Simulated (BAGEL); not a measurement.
# ZnAlH2OF (SMILES [OH][AlH][Zn][F]): HF/def2-SVPD (density fitting with qzvpp-jkfit)

What is the vertical electron affinity of ZnAlH2OF at HF/def2-SVPD (density fitting with qzvpp-jkfit)? 

Program for the calculation: BAGEL 1.2.2.

6 further runs of the same task are left out: 1 for a known fault of the program, 5 that didn't finish.

**1. The molecule**

ZnAlH2OF: 6 atoms, total charge 0, spin state singlet. SMILES: `[OH][AlH][Zn][F]`. Geometry: a GFN2-xTB relaxation, a rough one for these elements and not checked as a minimum. This is one conformer, not always the lowest.

Bond lengths: O1–Al2 1.632 Å, Al2–Zn3 2.430 Å, Zn3–F4 1.762 Å, O1–H5 0.950 Å, Al2–H6 1.546 Å. Angles: O1–Al2–Zn3 119.7°, Al2–Zn3–F4 124.9°, O1–Al2–H6 123.9°, Zn3–Al2–H6 116.3°, Al2–O1–H5 177.6°.

**2. A single-point energy at HF/def2-SVPD (density fitting with qzvpp-jkfit)**

Input file calc.json:

```json
{ "bagel" : [

{
  "title" : "molecule",
  "basis" : "def2-svpd.json",
  "df_basis" : "qzvpp-jkfit",
  "angstrom" : "true",
  "geometry" : [
    { "atom" : "O", "xyz" : [      -1.143250,       1.380750,      -0.410980 ] },
    { "atom" : "Al", "xyz" : [       0.090120,       0.489090,       0.179600 ] },
    { "atom" : "Zn", "xyz" : [       0.139390,      -1.908190,      -0.212450 ] },
    { "atom" : "F", "xyz" : [       1.479350,      -2.972520,       0.208380 ] },
    { "atom" : "H", "xyz" : [      -1.844030,       1.931990,      -0.737510 ] },
    { "atom" : "H", "xyz" : [       1.278420,       1.078880,       0.972950 ] }
  ]
},

{ "title" : "hf" },

{ "title" : "print", "file" : "orbitals.molden", "orbitals" : "true" }

]}
```

The basis set def2-SVPD is read from a file made from the Basis Set Exchange's data (not shown).

The run is started by

```sh
BAGEL_NUM_THREADS=1 BAGEL calc.json > calc.out
```

Output:

```text
* using 1 threads per process

  ===============================================================
  ===============================================================

  *** Geometry ***

  { "atom" : "O", "xyz" : [     -2.160429,      2.609239,     -0.776640 ] },
  { "atom" : "Al", "xyz" : [      0.170302,      0.924246,      0.339395 ] },
  { "atom" : "Zn", "xyz" : [      0.263409,     -3.605956,     -0.401472 ] },
  { "atom" : "F", "xyz" : [      2.795566,     -5.617249,      0.393781 ] },
  { "atom" : "H", "xyz" : [     -3.484712,      3.650932,     -1.393692 ] },
  { "atom" : "H", "xyz" : [      2.415864,      2.038788,      1.838609 ] },

  Number of auxiliary basis functions:      582

  Since a DF basis is specified, we compute 2- and 3-index integrals:
    o Being stored without compression. Storage requirement is 0.067 GB

  Number of basis functions:      120
  Number of electrons      :       62

    * METHOD: MOLECULE                             0.39

  *** RHF ***

  === Nuclear Repulsion ===
   283.1701989793

      * DIIS with orbital gradients will be used.

  === RHF iteration (def2-svpd.json) ===
      0      -2194.32802884          0.02344545           0.21
      1      -2194.51251972          0.02134764           0.21
      2      -2194.81043230          0.00156737           0.22
      3      -2194.81315146          0.00083665           0.20
      4      -2194.81374602          0.00016627           0.20
      5      -2194.81379586          0.00004333           0.20
      6      -2194.81380003          0.00002278           0.20
      7      -2194.81380075          0.00001064           0.20
      8      -2194.81380095          0.00000331           0.20
      9      -2194.81380096          0.00000134           0.20
     10      -2194.81380096          0.00000063           0.20
     11      -2194.81380096          0.00000021           0.20
     12      -2194.81380096          0.00000008           0.20
     13      -2194.81380096          0.00000005           0.20
     14      -2194.81380096          0.00000002           0.20
     15      -2194.81380096          0.00000001           0.20
    * SCF iteration converged.

    * Permanent dipole moment:
           (    1.616106,    -0.765541,     0.643558) a.u.

    * METHOD: HF                                   3.65

    * METHOD: PRINT                                0.02

  ===============================================================
```

It took 4.5 s on 1 thread of Arm Neoverse V2, shared host; peak memory 0.2 GiB.

**3. The doublet anion at the same level**

Input file calc.json:

```json
{ "bagel": [

{
  "title": "molecule",
  "basis": "def2-svpd.json",
  "df_basis": "qzvpp-jkfit",
  "angstrom": true,
  "geometry": [
    { "atom": "O", "xyz": [      -1.143250,       1.380750,      -0.410980 ] },
    { "atom": "Al", "xyz": [       0.090120,       0.489090,       0.179600 ] },
    { "atom": "Zn", "xyz": [       0.139390,      -1.908190,      -0.212450 ] },
    { "atom": "F", "xyz": [       1.479350,      -2.972520,       0.208380 ] },
    { "atom": "H", "xyz": [      -1.844030,       1.931990,      -0.737510 ] },
    { "atom": "H", "xyz": [       1.278420,       1.078880,       0.972950 ] }
  ]
},

{
  "title": "rohf",
  "charge": -1,
  "nopen": 1
},

{
  "title": "print",
  "file": "orbitals.molden",
  "orbitals": true
}

]}
```

The basis set def2-SVPD is read from a file made from the Basis Set Exchange's data (not shown).

The run is started by

```sh
BAGEL_NUM_THREADS=1 BAGEL calc.json > calc.out
```

Output:

```text
* using 1 threads per process

  ===============================================================
  ===============================================================

  *** Geometry ***

  { "atom" : "O", "xyz" : [     -2.160429,      2.609239,     -0.776640 ] },
  { "atom" : "Al", "xyz" : [      0.170302,      0.924246,      0.339395 ] },
  { "atom" : "Zn", "xyz" : [      0.263409,     -3.605956,     -0.401472 ] },
  { "atom" : "F", "xyz" : [      2.795566,     -5.617249,      0.393781 ] },
  { "atom" : "H", "xyz" : [     -3.484712,      3.650932,     -1.393692 ] },
  { "atom" : "H", "xyz" : [      2.415864,      2.038788,      1.838609 ] },

  Number of auxiliary basis functions:      582

  Since a DF basis is specified, we compute 2- and 3-index integrals:
    o Being stored without compression. Storage requirement is 0.067 GB

  Number of basis functions:      120
  Number of electrons      :       62

    * METHOD: MOLECULE                             0.37

  *** Open-shell HF ***

  === Nuclear Repulsion ===
   283.1701989793

      * DIIS with orbital gradients will be used.

  === ROHF iteration (def2-svpd.json) ===
      0      -2194.22191548          0.04741102           0.39
      1      -2194.40516366          0.04717478           0.39
      2      -2194.59161370          0.03043603           0.39
      3      -2194.78373879          0.00263469           0.39
      4      -2194.79510614          0.00162284           0.39
      5      -2194.80031543          0.00099959           0.39
      6      -2194.80330727          0.00041369           0.39
      7      -2194.80350072          0.00022222           0.39
      8      -2194.80364626          0.00011980           0.39
      9      -2194.80368177          0.00003960           0.39
     10      -2194.80368226          0.00001646           0.39
     11      -2194.80368159          0.00000789           0.39
     12      -2194.80368111          0.00000476           0.39
     13      -2194.80368092          0.00000294           0.39
     14      -2194.80368087          0.00000244           0.39
     15      -2194.80368085          0.00000216           0.39
     16      -2194.80368095          0.00000169           0.39
     17      -2194.80368106          0.00000084           0.38
     18      -2194.80368095          0.00000041           0.38
     19      -2194.80368089          0.00000023           0.39
     20      -2194.80368088          0.00000012           0.39
     21      -2194.80368088          0.00000006           0.38
     22      -2194.80368088          0.00000004           0.38
     23      -2194.80368088          0.00000003           0.39
     24      -2194.80368088          0.00000002           0.38
     25      -2194.80368088          0.00000002           0.39
     26      -2194.80368088          0.00000002           0.39
     27      -2194.80368088          0.00000001           0.39
     28      -2194.80368088          0.00000001           0.39
    * SCF iteration converged.

    * S^2 (ROHF) is 0.7500

    * Permanent dipole moment:
           (    0.327863,    -2.432993,    -0.104490) a.u.

    * METHOD: ROHF                                11.60

    * METHOD: PRINT                                0.02

  ===============================================================
```

Run time: 12 s. Hardware: 1 thread of Arm Neoverse V2, shared host; peak memory 0.2 GiB.

**4. What came out**

Level: HF/def2-SVPD (density fitting with qzvpp-jkfit).

| quantity | value |
| --- | --- |
| singlet ZnAlH2OF: total energy | -2194.81380 Eh |
| singlet ZnAlH2OF: dipole moment | 4.83 D |
| singlet ZnAlH2OF: HOMO energy | -9.22 eV |
| singlet ZnAlH2OF: LUMO energy | 0.60 eV |
| singlet ZnAlH2OF: HOMO–LUMO gap | 9.82 eV |
| doublet anion: total energy | -2194.80368 Eh |
| doublet anion: ⟨S²⟩ | 0.750 |
| vertical electron affinity (to the doublet anion) | -0.275 eV |

The anion lies 0.28 eV (26.6 kJ/mol) above the neutral: the electron isn't bound at this level, and such a value depends on the basis. Hartree–Fock misses the correlation that binds many anions.
